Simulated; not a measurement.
# BFH3NO: a barrier at many levels of theory

Aim: the barrier and energy of one elementary step (O2–H4 formed, B1–O2 loosened, N3–H4 broken) from LDA up to coupled cluster, on fixed structures, to see where each rung fails.

Computed with an electronic-structure code, Gaussian basis. Level: single points in def2-TZVPP on PBE0-D4/def2-TZVP structures.

Levels: SPW92, PBE-D4, BLYP-D4, r2SCAN-D4, B97M-V, PBE0-D4, B3LYP-D4, r2SCAN0-D4, BHLYP-D4, CAM-B3LYP-D4, wB97X-V, wB97M-V, B2PLYP, PBE-QIDH, RPA on PBE, Hartree-Fock, MP2, CCSD, CCSD(T). The reference is CCSD(T) at the basis limit, from triple and quadruple zeta. Zero-point energies come from PBE0-D4 vibrations.

Cores are frozen in the correlated methods. B3LYP uses VWN-RPA correlation. B2PLYP carries no dispersion term here.

42 further runs of the same task are left out: 42 set aside as unsound or not needed.

## 1. Start, saddle and end, as given

Charge 0, multiplicity 1. The folders r, ts and p hold the start, the saddle and the end; their coordinates stand in the first inputs.

| pair | r (Å) | ts (Å) | p (Å) |
| --- | --- | --- | --- |
| O2–H4 | 2.657 | 1.084 | 0.980 |
| B1–O2 | 1.364 | 1.574 | 1.628 |
| N3–H4 | 1.003 | 1.550 | 2.073 |

## 2. SPW92/def2-TZVPP

The input, r/in.yaml:

```yaml
crystal:
  periodic: [false, false, false]
  atoms:
    - {symbol: B, position_ang: [-0.239124, -0.091772, 0.243243]}
    - {symbol: O, position_ang: [0.411684, -1.202109, 0.694891]}
    - {symbol: N, position_ang: [0.300073, 0.694435, -0.779663]}
    - {symbol: H, position_ang: [1.175837, 0.477333, -1.217562]}
    - {symbol: F, position_ang: [-1.419640, 0.254389, 0.789820]}
    - {symbol: H, position_ang: [-0.068233, -1.646734, 1.396163]}
    - {symbol: H, position_ang: [-0.160696, 1.514458, -1.126891]}
basis:
  gaussian: {orbitals: def2-TZVPP}
hamiltonian: {xc: lda}
```

The input, ts/in.yaml:

```yaml
crystal:
  periodic: [false, false, false]
  atoms:
    - {symbol: B, position_ang: [-0.551024, 0.163161, 0.092338]}
    - {symbol: O, position_ang: [0.321951, -1.133032, 0.276496]}
    - {symbol: N, position_ang: [0.238234, 0.844921, -0.738969]}
    - {symbol: H, position_ang: [0.922655, -0.492917, -0.358988]}
    - {symbol: F, position_ang: [-1.689196, 0.157522, 0.768776]}
    - {symbol: H, position_ang: [0.700442, -1.260799, 1.154899]}
    - {symbol: H, position_ang: [0.056839, 1.721143, -1.194551]}
basis:
  gaussian: {orbitals: def2-TZVPP}
hamiltonian: {xc: lda}
```

The input, p/in.yaml:

```yaml
crystal:
  periodic: [false, false, false]
  atoms:
    - {symbol: B, position_ang: [-0.509633, 0.251119, 0.021948]}
    - {symbol: O, position_ang: [0.335337, -1.118189, 0.271486]}
    - {symbol: N, position_ang: [0.199639, 0.965213, -0.824006]}
    - {symbol: H, position_ang: [1.106921, -0.806830, -0.246386]}
    - {symbol: F, position_ang: [-1.603963, 0.156957, 0.778680]}
    - {symbol: H, position_ang: [0.591230, -1.296226, 1.185523]}
    - {symbol: H, position_ang: [-0.119631, 1.847957, -1.187245]}
basis:
  gaussian: {orbitals: def2-TZVPP}
hamiltonian: {xc: lda}
```

One command serves all of them, each in its own folder.

Launch:

```sh
$ dft run in.yaml --threads 2 --pin off --events-out ev --progress --plain --max-ram 4352MiB
```

After this run come: PBE-D4/def2-TZVPP; BLYP-D4/def2-TZVPP; r2SCAN-D4/def2-TZVPP; B97M-V/def2-TZVPP; PBE0-D4/def2-TZVPP; B3LYP-D4/def2-TZVPP; r2SCAN0-D4/def2-TZVPP; BHLYP-D4/def2-TZVPP; CAM-B3LYP-D4/def2-TZVPP; wB97X-V/def2-TZVPP; wB97M-V/def2-TZVPP; B2PLYP/def2-TZVPP; PBE-QIDH/def2-TZVPP; RPA on PBE/def2-TZVPP; CCSD(T)/def2-TZVPP; MP2/def2-QZVPP; Vibrations of the start structure; Vibrations of the end structure.

Before running it: what results should come out? Wanted: barrier, CCSD(T)/CBS; reverse barrier, CCSD(T)/CBS; step energy, CCSD(T)/CBS; barrier with zero-point energy; step energy with zero-point energy; imaginary mode at the saddle; largest T1 diagnostic.

The runs gave:

| quantity | value |
| --- | --- |
| barrier, CCSD(T)/CBS | 305.0 kJ/mol |
| reverse barrier, CCSD(T)/CBS | 14.4 kJ/mol |
| step energy, CCSD(T)/CBS | +290.5 kJ/mol |
| barrier with zero-point energy | 292.1 kJ/mol |
| step energy with zero-point energy | +285.3 kJ/mol |
| imaginary mode at the saddle | 828i cm⁻¹ |
| largest T1 diagnostic | 0.013 |

In words: B2PLYP is the best functional here (-0.6 kJ/mol from CCSD(T)/CBS); SPW92 is the worst (-37.6 kJ/mol). By rung, the mean size of the error is: LDA 37.6, GGA 22.1, meta-GGA 5.3, hybrid 8.5, range-separated hybrid 3.1, double hybrid 2.3 kJ/mol. PBE-D4 gives a barrier 26.1 kJ/mol too low, outside chemical accuracy (1 kcal/mol, 4.2 kJ/mol). The barrier rises with the share of exact exchange, from BLYP-D4 through B3LYP-D4 to BHLYP-D4 (-18.0, -2.0, +21.0 kJ/mol). Hartree-Fock, with no correlation, is off by +55.0 kJ/mol. Zero-point motion lowers the barrier by 12.8 kJ/mol.

Timing: 98 of the runs behind this (inputs of 3 to 7 atoms) took 0.15 to 48 s of wall time each (median 1.5 s), on 2 threads of Intel Xeon Platinum 8488C. For example: PBE-D4/def2-TZVPP (5 runs, 3 to 7 atoms), 0.2 to 1.1 s each; PBE0-D4/def2-TZVPP (5 runs, 3 to 7 atoms), 0.2 to 1.4 s each; CCSD(T)/def2-QZVPP (3 atoms), 1.6 s; wB97M-V/def2-TZVPP (5 runs, 3 to 7 atoms), 0.4 to 3.5 s each; MP2/def2-QZVPP (4 runs, 4 to 7 atoms), 2.1 to 10 s each; PBE0-D4/def2-TZVP vibrational analysis (5 runs, 3 to 7 atoms), 1.3 to 48 s each. This isn't a like-for-like benchmark. The hosts were shared with other jobs. The program was a development build.
